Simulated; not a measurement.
# ZrMoC2: a trial structure relaxed

The task: take a trial cell of ZrMoC2 to zero force and stress.

Program: an electronic-structure code. Level of theory: DFT PBE, scalar-relativistic, plane waves, PAW. These are calculated values, not measurements.

### Step 1. The starting structure

Symmetry: I4/mmm, No. 139, tetragonal system. Conventional cell: a = 4.171 Å, b = 4.171 Å, c = 6.896 Å, α = 90.00°, β = 90.00°, γ = 90.00°. Zr (site symmetry 4/mmm) has 4 C at 2.09 Å as nearest neighbours. Mo (site symmetry 4/mmm) has 4 C at 2.09 Å as nearest neighbours. C (site symmetry mmm) is surrounded by 2 Zr at 2.09 Å and 2 Mo at 2.09 Å.

As a file:

```
CELL_PARAMETERS angstrom
-2.08548 2.08548 3.44794
2.08548 -2.08548 3.44794
2.08548 2.08548 -3.44794
ATOMIC_POSITIONS crystal
Zr 0.50000 0.50000 0.00000
Mo 0.00000 0.00000 0.00000
C 0.50000 0.00000 0.50000
C 0.00000 0.50000 0.50000
```

A structure generator made this guess: random cell by space group and Wyckoff sites (I4/mmm, No. 139). The dimensions are guesses.

### Step 2. Probe: one point on a coarse mesh

input.yaml

```yaml
crystal:
  lattice:
    - [-2.08548137, 2.08548137, 3.44794003]
    - [2.08548137, -2.08548137, 3.44794003]
    - [2.08548137, 2.08548137, -3.44794003]
  atoms:
    - { symbol: Zr, position: [0.5, 0.5, 0.0] }
    - { symbol: Mo, position: [0.0, 0.0, 0.0] }
    - { symbol: C, position: [0.5, 0.0, 0.5] }
    - { symbol: C, position: [0.0, 0.5, 0.5] }
basis:
  ecutwfc: 420
kpoints:
  mp_grid: { grid: [6, 6, 6] }
hamiltonian:
  xc: pbe
scf:
  occupations: { method: gaussian, width: 0.1 }
  lower_state_search: "off"
output:
  forces: true
  stress: true
  eigenvalues: true
```

The run is started by

```
$ dft run input.yaml --threads 1 --pin off --max-ram 2560MiB --backend cpu --events-out ev --progress --plain --runs-dir out
```

The program printed, cut to the lines that bear on the results:

```text
[...]
SCF converged after 7 iterations
Free energy (F): -9639.069554 eV
[...]
E sigma→0 (E₀):  -9639.061283 eV
Entropy (-TS):   -0.016543 eV (-4.136 meV/atom)
Fermi energy:    11.935095 eV
[...]
--- Forces (eV/Å), atoms counted from 1 ---
  atom   1  Zr     0.00000000     0.00000000    -0.00000000
  atom   2  Mo    -0.00000000     0.00000000    -0.00000000
  atom   3  C      0.00000000     0.00000000     0.00000000
  atom   4  C      0.00000000     0.00000000     0.00000000
[...]
--- Stress (GPa, compression-positive) ---
       29.377813       0.000000      -0.000000
        0.000000      29.377813       0.000000
       -0.000000      -0.000000      -2.486563
  P = ⅓ Tr σ = 18.7564 GPa (187.564 kbar)
--- Band table (eV; the first three rows and the last of 30) ---
  k-point 0: bands = ["-48.7253", "-35.7142", "-22.8758", "-22.8758", "-22.8426", "-14.0019", "-14.0019", "-13.9883", "0.6237", "1.4999", "9.6687", "9.6809", "10.7435", "10.7435", "11.3977", "11.6574", "11.6574", "12.0178", "13.3543", "13.3543", "14.6721"]
[...]
```

It took 2.5 s on 1 thread of Intel Xeon Platinum 8259CL at 2.50GHz (Skylake/Cascade Lake), shared host; peak memory 0.43 GiB.

Read-out: pressure 18.8 GPa, largest force 0.00 eV/Å, gap on this mesh none (metal). A guess like this is first relaxed loosely on the coarse mesh.

### Step 3. Rough relaxation on the coarse mesh

Changes to input.yaml since step 2:

```diff
@@ -23 +23,6 @@
   eigenvalues: true
+relax:
+  adjacent_minimum: "off"
+  f_tol: 0.04
+  max_steps: 70
+  cell: { stress_tol: 0.4 }
```

The run is started by

```
$ dft run input.yaml --threads 1 --pin off --max-ram 2560MiB --backend cpu --events-out ev --progress --plain --runs-dir out
```

The program printed:

```text
Warning: RAYON_NUM_THREADS=1 ignored (pool sized by the plan → 1); use --threads N
Engine: dft, x86_64-unknown-linux-gnu
Pseudopotentials: kind: paw
Pseudopotential: Zr, paw, valence charge 12, recommended cutoff 420 eV (normal), Zr.paw
Pseudopotential: Mo, paw, valence charge 14, recommended cutoff 420 eV (normal), Mo.paw
Pseudopotential: C, paw, valence charge 4, recommended cutoff 420 eV (normal), C.paw
Functional definition: PBE
  parameter kappa = 0.804
  parameter beta = 0.06672455060314922
  exchange = pbe_x(kappa = kappa, mu = beta*pi^2/3)
  correlation = pbe_c(beta = beta)
Crystal: 4 atoms, lattice volume = 59.984 Å³
Basis set: ecut = 420 eV, 1175 PW (Γ), exchange–correlation on 64×64×64 points (8 copies of the dense FFT grid, shifted against one another)
Bands: 21, of which v1, the nominal top of the filled ones, is band 17 counted from 1 (16 counted from 0)
Symmetry: 16 space group operations
Space group: I4/mmm (ITA 139), of the structure as read, at distance tolerance 3.9e-5 Å
k-points: 30 of 216
Non-local potential: Zr, projectors of the file, l = 0: 3, l = 1: 2, l = 2: 2, l = 3: 2
Non-local potential: Mo, projectors of the file, l = 0: 3, l = 1: 2, l = 2: 2, l = 3: 1
Non-local potential: C, projectors of the file, l = 0: 2, l = 1: 2, l = 2: 1
PAW form: soft (Blöchl's): semilocal exchange-correlation on the pseudo side does not see the compensation charge
PAW one-centre angular grid: Zr, 590 points (default); XC on 64 Gauss nodes
PAW one-centre angular grid: Mo, 590 points (default); XC on 64 Gauss nodes
PAW one-centre angular grid: C, 110 points (default); XC on 64 Gauss nodes
Initial density: superposition of atomic densities (neutral atoms: chi_scale 0, normalization atom), corrected by the library's trained network
Initial wavefunctions: pseudopotential atomic-orbital guess
Functional: x = pbe(κ = 0.804, μ = 0.2195149727645171), c = pbe(β = 0.06672455060314922)
SCF iter   1: F=—  HF=-9639.108060 eV  |F-HF|=—  |Δ(HF+E_count)|=         —  Δρ=1.63e-2  dr2=2.84e-1  ethr=1.77e-3  ⟨swp⟩=4.9  Hψ=2625  notcnv=0
preconditioner: auto → Kerker (q_TF=auto, 2.482 Å⁻¹)  [metal: Δε(μ)=0.104 eV  Ē_g=6.138 eV  σ=0.100 eV  W_gap=0.49  n_scr=14 (ndim 8)  ℏωp=20.3 eV  f_vac=0.000  D(μ)=2.96/eV (n_scr^D=22)]
SCF iter   2: F=—  HF=-9639.075403 eV  |F-HF|=—  |Δ(HF+E_count)|=   3.27e-2  Δρ=6.61e-3  dr2=4.55e-2  ethr=8.34e-4  ⟨swp⟩=1.4  Hψ=887  notcnv=0
SCF iter   3: F=—  HF=-9639.069571 eV  |F-HF|=—  |Δ(HF+E_count)|=   5.83e-3  Δρ=1.09e-3  dr2=4.74e-4  ethr=1.34e-4  ⟨swp⟩=2.1  Hψ=779  notcnv=0
SCF iter   4: F=—  HF=-9639.069558 eV  |F-HF|=—  |Δ(HF+E_count)|=   1.33e-5  Δρ=2.37e-4  dr2=5.68e-5  ethr=1.40e-6  ⟨swp⟩=2.2  Hψ=1010  notcnv=0
SCF iter   5: F=—  HF=-9639.069553 eV  |F-HF|=—  |Δ(HF+E_count)|=   4.64e-6  Δρ=7.09e-5  dr2=4.19e-6  ethr=1.67e-7  ⟨swp⟩=2.3  Hψ=823  notcnv=0
SCF iter   6: F=—  HF=-9639.069554 eV  |F-HF|=—  |Δ(HF+E_count)|=   9.41e-7  Δρ=2.04e-5  dr2=3.02e-7  ethr=1.23e-8  ⟨swp⟩=2.1  Hψ=842  notcnv=0
SCF iter   7: F=-9639.069554 eV  HF=-9639.069554 eV  |F-HF|=4.88e-9  |Δ(HF+E_count)|=   1.47e-7  Δρ=3.50e-6  dr2=5.60e-9  ethr=2.94e-10  ⟨swp⟩=4.1  Hψ=2212  notcnv=0
SCF 1 converged in 7 iterations: F = -9639.069554 eV  dr2 = 5.60e-9
relax step   1: F+E_penalty+E_count = -9639.06955417 eV  Δ(F+E_penalty+E_count) = +0.000e0 eV  max|allowed force component| = 9.577e-30 eV/Å  Δτ_max = 0.0000 Å  P = +18.756 GPa  Ω = 59.984 Å³  (7 SCF iters, dr2 threshold 1.00e-7 eV, accepted)
Crystal: 4 atoms, lattice volume = 61.639 Å³
Basis set: ecut = 420 eV, 1227 PW (Γ), exchange–correlation on 64×64×64 points (8 copies of the dense FFT grid, shifted against one another)
Initial density: handed on by an earlier stage of this run
Initial wavefunctions: those handed on with the density
SCF iter   1: F=—  HF=-9639.665260 eV  |F-HF|=—  |Δ(HF+E_count)|=         —  Δρ=3.18e-2  dr2=1.15e0  ethr=3.10e-3  ⟨swp⟩=7.2  Hψ=3380  notcnv=0
preconditioner: auto → Kerker (q_TF=auto, 2.471 Å⁻¹)  [metal: Δε(μ)=0.040 eV  Ē_g=5.613 eV  σ=0.100 eV  W_gap=0.22  n_scr=14 (ndim 8)  ℏωp=20.1 eV  f_vac=0.000  D(μ)=3.26/eV (n_scr^D=26)]
SCF iter   2: F=—  HF=-9639.531817 eV  |F-HF|=—  |Δ(HF+E_count)|=   1.33e-1  Δρ=1.44e-2  dr2=2.56e-1  ethr=3.10e-3  ⟨swp⟩=1.0  Hψ=870  notcnv=0
SCF iter   3: F=—  HF=-9639.486819 eV  |F-HF|=—  |Δ(HF+E_count)|=   4.50e-2  Δρ=2.86e-3  dr2=8.61e-3  ethr=7.53e-4  ⟨swp⟩=2.1  Hψ=913  notcnv=0
SCF iter   4: F=—  HF=-9639.484262 eV  |F-HF|=—  |Δ(HF+E_count)|=   2.56e-3  Δρ=7.22e-4  dr2=4.47e-4  ethr=2.53e-5  ⟨swp⟩=2.4  Hψ=1058  notcnv=0
SCF iter   5: F=—  HF=-9639.484212 eV  |F-HF|=—  |Δ(HF+E_count)|=   4.94e-5  Δρ=1.82e-4  dr2=2.77e-5  ethr=1.31e-6  ⟨swp⟩=2.7  Hψ=970  notcnv=0
SCF iter   6: F=—  HF=-9639.484214 eV  |F-HF|=—  |Δ(HF+E_count)|=   1.69e-6  Δρ=3.78e-5  dr2=9.24e-7  ethr=8.14e-8  ⟨swp⟩=2.6  Hψ=926  notcnv=0
SCF iter   7: F=-9639.484214 eV  HF=-9639.484214 eV  |F-HF|=3.20e-8  |Δ(HF+E_count)|=   4.68e-7  Δρ=1.03e-5  dr2=6.69e-8  ethr=1.18e-9  ⟨swp⟩=5.1  Hψ=2652  notcnv=0
SCF 2 converged in 7 iterations: F = -9639.484214 eV  dr2 = 6.69e-8
relax step   2: F+E_penalty+E_count = -9639.48421436 eV  Δ(F+E_penalty+E_count) = -4.147e-1 eV  max|allowed force component| = 3.166e-28 eV/Å  Δτ_max = 0.0000 Å  P = -1.388 GPa  Ω = 61.639 Å³  energy of the carried Pulay correction = -2.919e-3 eV  (7 SCF iters, dr2 threshold 4.00e-7 eV, accepted)
Crystal: 4 atoms, lattice volume = 59.445 Å³
Basis set: ecut = 420 eV, 1179 PW (Γ), exchange–correlation on 64×64×64 points (8 copies of the dense FFT grid, shifted against one another)
iter 1 solved again at ethr=1.08e-4 eV; its pass at ethr=3.10e-3 eV (dr2=3.69e-2 eV) is discarded
SCF iter   1: F=—  HF=-9639.488210 eV  |F-HF|=—  |Δ(HF+E_count)|=         —  Δρ=5.50e-3  dr2=3.70e-2  ethr=1.08e-4  ⟨swp⟩=1.0  Hψ=3932  notcnv=0
preconditioner: auto → Kerker (q_TF=auto, 2.486 Å⁻¹)  [metal: Δε(μ)=0.075 eV  Ē_g=5.826 eV  σ=0.100 eV  W_gap=0.40  n_scr=14 (ndim 8)  ℏωp=20.4 eV  f_vac=0.000  D(μ)=2.96/eV (n_scr^D=26)]
SCF iter   2: F=—  HF=-9639.484770 eV  |F-HF|=—  |Δ(HF+E_count)|=   3.44e-3  Δρ=2.74e-3  dr2=8.29e-3  ethr=1.08e-4  ⟨swp⟩=1.3  Hψ=643  notcnv=0
SCF iter   3: F=—  HF=-9639.483674 eV  |F-HF|=—  |Δ(HF+E_count)|=   1.10e-3  Δρ=5.28e-4  dr2=2.06e-4  ethr=2.44e-5  ⟨swp⟩=1.9  Hψ=721  notcnv=0
SCF iter   4: F=—  HF=-9639.483648 eV  |F-HF|=—  |Δ(HF+E_count)|=   2.59e-5  Δρ=1.18e-4  dr2=9.26e-6  ethr=6.05e-7  ⟨swp⟩=2.2  Hψ=828  notcnv=0
SCF iter   5: F=—  HF=-9639.483651 eV  |F-HF|=—  |Δ(HF+E_count)|=   2.32e-6  Δρ=3.13e-5  dr2=6.31e-7  ethr=2.72e-8  ⟨swp⟩=2.2  Hψ=877  notcnv=0
SCF iter   6: F=-9639.483651 eV  HF=-9639.483651 eV  |F-HF|=9.40e-10  |Δ(HF+E_count)|=   2.30e-7  Δρ=7.42e-6  dr2=3.85e-8  ethr=1.18e-9  ⟨swp⟩=5.0  Hψ=2527  notcnv=0
SCF 3 converged in 6 iterations: F = -9639.483651 eV  dr2 = 3.85e-8
relax step   3: F+E_penalty+E_count = -9639.48365080 eV  Δ(F+E_penalty+E_count) = +5.636e-4 eV  max|allowed force component| = 5.660e-29 eV/Å  Δτ_max = 0.0000 Å  P = +0.842 GPa  Ω = 59.445 Å³  energy of the carried Pulay correction = -4.970e-4 eV  (6 SCF iters, dr2 threshold 4.00e-7 eV, rejected (line search))
Crystal: 4 atoms, lattice volume = 60.695 Å³
Basis set: ecut = 420 eV, 1203 PW (Γ), exchange–correlation on 64×64×64 points (8 copies of the dense FFT grid, shifted against one another)
iter 1 solved again at ethr=2.62e-5 eV; its pass at ethr=3.10e-3 eV (dr2=8.92e-3 eV) is discarded
SCF iter   1: F=—  HF=-9639.490931 eV  |F-HF|=—  |Δ(HF+E_count)|=         —  Δρ=2.86e-3  dr2=9.88e-3  ethr=2.62e-5  ⟨swp⟩=1.1  Hψ=3750  notcnv=0
preconditioner: auto → Kerker (q_TF=auto, 2.477 Å⁻¹)  [metal: Δε(μ)=0.066 eV  Ē_g=5.800 eV  σ=0.100 eV  W_gap=0.35  n_scr=14 (ndim 8)  ℏωp=20.2 eV  f_vac=0.000  D(μ)=3.13/eV (n_scr^D=26)]
SCF iter   2: F=—  HF=-9639.490010 eV  |F-HF|=—  |Δ(HF+E_count)|=   9.21e-4  Δρ=1.50e-3  dr2=2.34e-3  ethr=2.62e-5  ⟨swp⟩=1.6  Hψ=656  notcnv=0
SCF iter   3: F=—  HF=-9639.489695 eV  |F-HF|=—  |Δ(HF+E_count)|=   3.15e-4  Δρ=3.14e-4  dr2=8.33e-5  ethr=6.89e-6  ⟨swp⟩=1.9  Hψ=725  notcnv=0
SCF iter   4: F=—  HF=-9639.489686 eV  |F-HF|=—  |Δ(HF+E_count)|=   9.36e-6  Δρ=7.22e-5  dr2=3.42e-6  ethr=2.45e-7  ⟨swp⟩=2.1  Hψ=789  notcnv=0
SCF iter   5: F=—  HF=-9639.489689 eV  |F-HF|=—  |Δ(HF+E_count)|=   2.85e-6  Δρ=1.70e-5  dr2=1.69e-7  ethr=1.01e-8  ⟨swp⟩=2.2  Hψ=812  notcnv=0
SCF iter   6: F=—  HF=-9639.489689 eV  |F-HF|=—  |Δ(HF+E_count)|=   8.86e-8  Δρ=4.69e-6  dr2=1.77e-8  ethr=4.96e-10  ⟨swp⟩=2.0  Hψ=901  notcnv=0
SCF iter   7: F=-9639.489689 eV  HF=-9639.489689 eV  |F-HF|=3.67e-10  |Δ(HF+E_count)|=   2.88e-9  Δρ=1.25e-6  dr2=1.56e-9  ethr=7.53e-12  ⟨swp⟩=4.4  Hψ=2290  notcnv=0
SCF 4 converged in 7 iterations: F = -9639.489689 eV  dr2 = 1.56e-9
relax step   4: F+E_penalty+E_count = -9639.48968865 eV  Δ(F+E_penalty+E_count) = -5.474e-3 eV  max|allowed force component| = 4.659e-30 eV/Å  Δτ_max = 0.0000 Å  P = -0.108 GPa  Ω = 60.695 Å³  energy of the carried Pulay correction = -1.862e-3 eV  (7 SCF iters, accepted)
Basis set: ecut = 420 eV, 1203 PW (Γ), exchange–correlation on 60×60×60 points (8 copies of the dense FFT grid, shifted against one another)
Initial wavefunctions: pseudopotential atomic-orbital guess (no wavefunctions were taken with the density)
iter 1 solved again at ethr=1.35e-7 eV; its pass at ethr=3.10e-3 eV (dr2=4.58e-5 eV) is discarded
SCF iter   1: F=—  HF=-9639.493786 eV  |F-HF|=—  |Δ(HF+E_count)|=         —  Δρ=2.72e-4  dr2=5.82e-6  ethr=1.35e-7  ⟨swp⟩=3.2  Hψ=4184  notcnv=0
preconditioner: auto → Kerker (q_TF=auto, 2.477 Å⁻¹)  [metal: Δε(μ)=0.051 eV  Ē_g=5.796 eV  σ=0.100 eV  W_gap=0.28  n_scr=14 (ndim 8)  ℏωp=20.2 eV  f_vac=0.000  D(μ)=3.10/eV (n_scr^D=26)]
SCF iter   2: F=—  HF=-9639.493812 eV  |F-HF|=—  |Δ(HF+E_count)|=   2.62e-5  Δρ=1.44e-4  dr2=1.42e-6  ethr=1.71e-8  ⟨swp⟩=2.3  Hψ=903  notcnv=0
SCF iter   3: F=—  HF=-9639.493818 eV  |F-HF|=—  |Δ(HF+E_count)|=   6.46e-6  Δρ=1.01e-5  dr2=1.44e-8  ethr=4.18e-9  ⟨swp⟩=2.0  Hψ=882  notcnv=0
iter 4 did not close the SCF: its close was put off for the readings that it lacked (scf_convergence_deferred on its scf_iter line)
SCF iter   4: F=-9639.493818 eV  HF=-9639.493818 eV  |F-HF|=2.91e-11  |Δ(HF+E_count)|=   2.78e-8  Δρ=9.91e-7  dr2=4.08e-10  ethr=4.22e-11  ⟨swp⟩=2.1  Hψ=947  notcnv=0
iter 5 did not close the SCF: its close was put off for the readings that it lacked (scf_convergence_deferred on its scf_iter line)
SCF iter   5: F=-9639.493818 eV  HF=-9639.493818 eV  |F-HF|=3.64e-12  |Δ(HF+E_count)|=  1.13e-10  Δρ=1.95e-7  dr2=2.37e-11  ethr=1.20e-12  ⟨swp⟩=2.2  Hψ=1024  notcnv=0
SCF iter   6: F=-9639.493818 eV  HF=-9639.493818 eV  |F-HF|=1.82e-12  |Δ(HF+E_count)|=  9.09e-12  Δρ=5.83e-8  dr2=2.38e-12  ethr=1.00e-12  ⟨swp⟩=1.7  Hψ=1482  notcnv=0
SCF 5 converged in 6 iterations: F = -9639.493818 eV  dr2 = 2.38e-12
relax step   5: F+E_penalty+E_count = -9639.49381848 eV  Δ(F+E_penalty+E_count) = -4.130e-3 eV  max|allowed force component| = 3.058e-30 eV/Å  Δτ_max = 0.0000 Å  P = -0.056 GPa  Ω = 60.695 Å³  stress off target by 2.10e-1 GPa  SCF on the basis re-selected at this cell (its energy is not comparable with the rows above)  (6 SCF iters)
basis re-selected at this cell: Δ(F+E_penalty+E_count) = -4.130e-3 eV, ΔP = +0.052 GPa vs the last step (what re-selecting the basis moved, of the pressure what is left beyond the Pulay correction that the steps carried, after the strain that the cell walked since its last selection, with what the two solves' SCF thresholds leave and, on support functions, any second-order correction that the steps lacked; it is no measure of the basis error at this ecutwfc). The dense FFT grid was sized anew with the basis: this SCF ran on 30×30×30 points, the steps before it on 32×32×32, so part of this shift can come from that change (see relax.cell in the input reference). This SCF's stress stands 2.10e-1 GPa from its target on what of the cell is left free (relax.cell.stress_tol is 4.00e-1 GPa) and its largest allowed force component is 3.06e-30 eV/Å (relax.f_tol is 4.00e-2 eV/Å): within both
SCF converged after 6 iterations
Free energy (F): -9639.493818 eV
Harris-Foulkes:  -9639.493818 eV  (|F-HF|=1.82e-12)
Internal energy: -9639.478292 eV  (E = F + TS)
E sigma→0 (E₀):  -9639.486055 eV
Entropy (-TS):   -0.015527 eV (-3.882 meV/atom)
Fermi energy:    11.859857 eV
--- Per-component energies (eV) ---
  E_band       = -249.928955
  E_kinetic    = 944.247475
  E_local      = -2074.575910  (includes V_loc(G=0)·N_el)
  E_nonlocal   = 275.322061
  E_hartree    = 687.869614
  E_xc         = -439.189088
  E_vxc        = -536.148515  (∫ρ·V_xc dr)
  E_paw        = -6351.420702  (= ΣΔE_a)
  E_vpaw       = -234.513402  (= ΣTr[D̂ρ^β])
  E_aug_tail   = 0.000070  (compensation charges beyond the density's cutoff)
  E_ewald      = -2681.731811
  E_smearing   = -0.015527  (= −TS)
  E_closure    = -0.000000  (closes the sum)
  Σ components = -9639.493818   (vs F -9639.493818, Δ=0.00e0)
--- Forces (eV/Å), atoms counted from 1 ---
  atom   1  Zr     0.00000000    -0.00000000     0.00000000
  atom   2  Mo    -0.00000000     0.00000000     0.00000000
  atom   3  C      0.00000000     0.00000000    -0.00000000
  atom   4  C      0.00000000     0.00000000     0.00000000
  max |Σ_I F_I| component: 3.94e-30 eV/Å
--- Stress (GPa, compression-positive) ---
        0.020389       0.000000       0.000000
        0.000000       0.020389       0.000000
       -0.000000      -0.000000      -0.209631
  P = ⅓ Tr σ = -0.0563 GPa (-0.563 kbar)
--- Band table (eV; the first three rows and the last of 30) ---
  k-point 0: bands = ["-48.9032", "-36.0758", "-23.0099", "-23.0099", "-22.9525", "-14.3061", "-14.2363", "-14.2363", "0.6803", "1.9378", "9.6127", "9.8501", "10.5207", "10.5207", "11.0654", "11.3243", "11.3243", "12.5957", "12.8500", "12.8500", "14.1751"]
  k-point 1: bands = ["-48.9031", "-36.0757", "-23.0122", "-23.0092", "-22.9532", "-14.3077", "-14.2654", "-14.2447", "1.1990", "2.3644", "9.0054", "9.3613", "9.7813", "9.9691", "10.2845", "10.8809", "11.1840", "11.9904", "12.9215", "12.9338", "15.4094"]
  k-point 2: bands = ["-48.9029", "-36.0749", "-23.0170", "-23.0169", "-22.9546", "-14.3105", "-14.2894", "-14.2598", "2.4743", "3.4261", "7.5782", "7.8953", "8.0169", "8.6735", "9.6491", "10.3254", "10.6488", "12.6049", "14.2336", "14.3634", "16.3041"]
  k-point 29: bands = ["-48.9028", "-36.0742", "-23.0137", "-23.0137", "-22.9623", "-14.3332", "-14.2460", "-14.2460", "1.4119", "1.4557", "8.6158", "10.2099", "10.6044", "10.6044", "11.4052", "12.2299", "12.2299", "13.1026", "13.1026", "13.4925", "14.2458"]
--- Relaxed structure (4 steps of the walk, 3 accepted, 1 SCFs on fresh bases) ---
  F+E_penalty+E_count = -9639.49381848 eV   max|allowed force component| = 3.058e-30 eV/Å   (the final SCF, on the basis selected at the relaxed cell)
  cell:  # Å, volume = 60.6945 Å³
    - [-2.1643884484665117, 2.1643884484665117, 3.2390597810738937]
    - [2.1643884484665117, -2.1643884484665117, 3.2390597810738937]
    - [2.1643884484665117, 2.1643884484665117, -3.2390597810738937]
  atoms:
    - { symbol: Zr, position: [0.5, 0.5, -8.01178597141457e-35] }
    - { symbol: Mo, position: [1.3098625798306726e-36, -2.1772912654014005e-35, -2.3081366093528522e-35] }
    - { symbol: C, position: [0.5, -3.2925018210806546e-35, 0.5] }
    - { symbol: C, position: [-4.5803617495292294e-35, 0.5, 0.5] }
```

It took 13 s on 1 thread of Intel Xeon Platinum 8259CL at 2.50GHz (Skylake/Cascade Lake), shared host; peak memory 0.45 GiB.

Relaxation path:

```csv
step,E - E(step 1) (eV/cell),largest force component (eV/Å),pressure (GPa),volume (Å³)
1,0.0000,0.0000,18.76,59.98
2,-0.4147,0.0000,-1.39,61.64
3,-0.4141,0.0000,0.84,59.45
4,-0.4201,0.0000,-0.11,60.69
5,-0.4243,0.0000,-0.06,60.69
```

Step 1 is the start. Step 5 repeats the geometry before it on a plane-wave basis chosen anew for that cell, so its energy need not be comparable with the rows above. Step 3 was tried and not accepted.

Lengths and angles in the start's conventional setting:

|  | before | after | change |
| --- | --- | --- | --- |
| a (Å) | 4.171 | 4.329 | +3.8 % |
| b (Å) | 4.171 | 4.329 | +3.8 % |
| c (Å) | 6.896 | 6.478 | -6.1 % |
| volume (Å³/atom) | 15.00 | 15.17 | +1.2 % |
| shortest distance (Å) | 2.085 | 2.164 | +3.8 % |
| space group (0.01 Å) | I4/mmm | I4/mmm | same |

The run keeps the 16 symmetry operations of the start, so it could not have lowered the symmetry.

### Step 4. Spin check on a coarse mesh

input.yaml

```yaml
crystal:
  lattice:
    - [-2.1643884485, 2.1643884485, 3.2390597811]
    - [2.1643884485, -2.1643884485, 3.2390597811]
    - [2.1643884485, 2.1643884485, -3.2390597811]
  atoms:
    - { symbol: Zr, position: [0.5, 0.5, 0.0], spin: 1.0 }
    - { symbol: Mo, position: [0.0, 0.0, 0.0], spin: 1.0 }
    - { symbol: C, position: [0.5, 0.0, 0.5] }
    - { symbol: C, position: [0.0, 0.5, 0.5] }
basis:
  ecutwfc: 420
kpoints:
  mp_grid: { grid: [6, 6, 6] }
hamiltonian:
  xc: pbe
scf:
  occupations: { method: gaussian, width: 0.1 }
  lower_state_search: "off"
output:
  forces: true
  stress: true
  eigenvalues: true
  populations: true
magnetization:
  spin_polarized: true
```

The run is started by

```
$ dft run input.yaml --threads 1 --pin off --max-ram 2560MiB --backend cpu --events-out ev --progress --plain --runs-dir out
```

The program printed, cut to the lines that bear on the results:

```text
[...]
SCF converged after 20 iterations
Magnetization: -0.0001 μB (16.9999 up, 17.0001 down)
Absolute magnetization: 0.0001 μB (∫|ρ↑−ρ↓|, with the PAW one-centre terms)
Spin contamination: 0.0000 ħ² per cell (⟨S²⟩ above its minimum at these occupations)
Per-site moments (μB) at R_I (Å): [(-3.3505844070611413e-7, 0.89281023500625), (-6.630791344595825e-5, 0.89281023500625), (1.6041996392528858e-7, 0.89281023500625), (1.6041996395871633e-7, 0.89281023500625)]
Free energy (F): -9639.493818 eV
[...]
E sigma→0 (E₀):  -9639.486055 eV
Entropy (-TS):   -0.015527 eV (-3.882 meV/atom)
Fermi energy:    11.859857 eV
[...]
--- Forces (eV/Å), atoms counted from 1 ---
  atom   1  Zr     0.00000000     0.00000000     0.00000000
  atom   2  Mo     0.00000000     0.00000000     0.00000000
  atom   3  C     -0.00000000     0.00000000     0.00000000
  atom   4  C     -0.00000000    -0.00000000    -0.00000000
[...]
--- Stress (GPa, compression-positive) ---
        0.020365      -0.000000       0.000000
       -0.000000       0.020365      -0.000000
        0.000000      -0.000000      -0.209611
  P = ⅓ Tr σ = -0.0563 GPa (-0.563 kbar)
--- Band table (eV; the first three rows and the last of 60) ---
  k-point 0 ↑: bands = ["-48.9032", "-36.0758", "-23.0099", "-23.0099", "-22.9525", "-14.3061", "-14.2363", "-14.2363", "0.6803", "1.9378", "9.6128", "9.8501", "10.5207", "10.5207", "11.0654", "11.3243", "11.3243", "12.5957", "12.8500", "12.8500", "14.1752", "15.1670"]
[...]
--- Löwdin populations: 4 sites ---
  site symbol       q [e]    m [muB]
     0     Zr     11.2614    -0.0000
     1     Mo     13.4511    -0.0001
     2      C      4.6002     0.0000
     3      C      4.6002     0.0000
  spilling = 0.002562 (of n_electrons = 34.000000)
```

Wall time 10 s (1 thread of Intel Xeon Platinum 8259CL at 2.50GHz (Skylake/Cascade Lake), shared host); peak memory 0.45 GiB.

Site by site:

```tsv
atom	Löwdin electrons
Zr1	11.26
Mo2	13.45
C3	4.60
C4	4.60
```

The same cell is solved with trial moments on Mo and Zr. The largest site moment that stays is 0.00 μB and the cell's total 0.00 μB. The workflow keeps spin only above 0.25 μB on a site, so the next run goes without spin.

(Continued in part 2 of 2.)
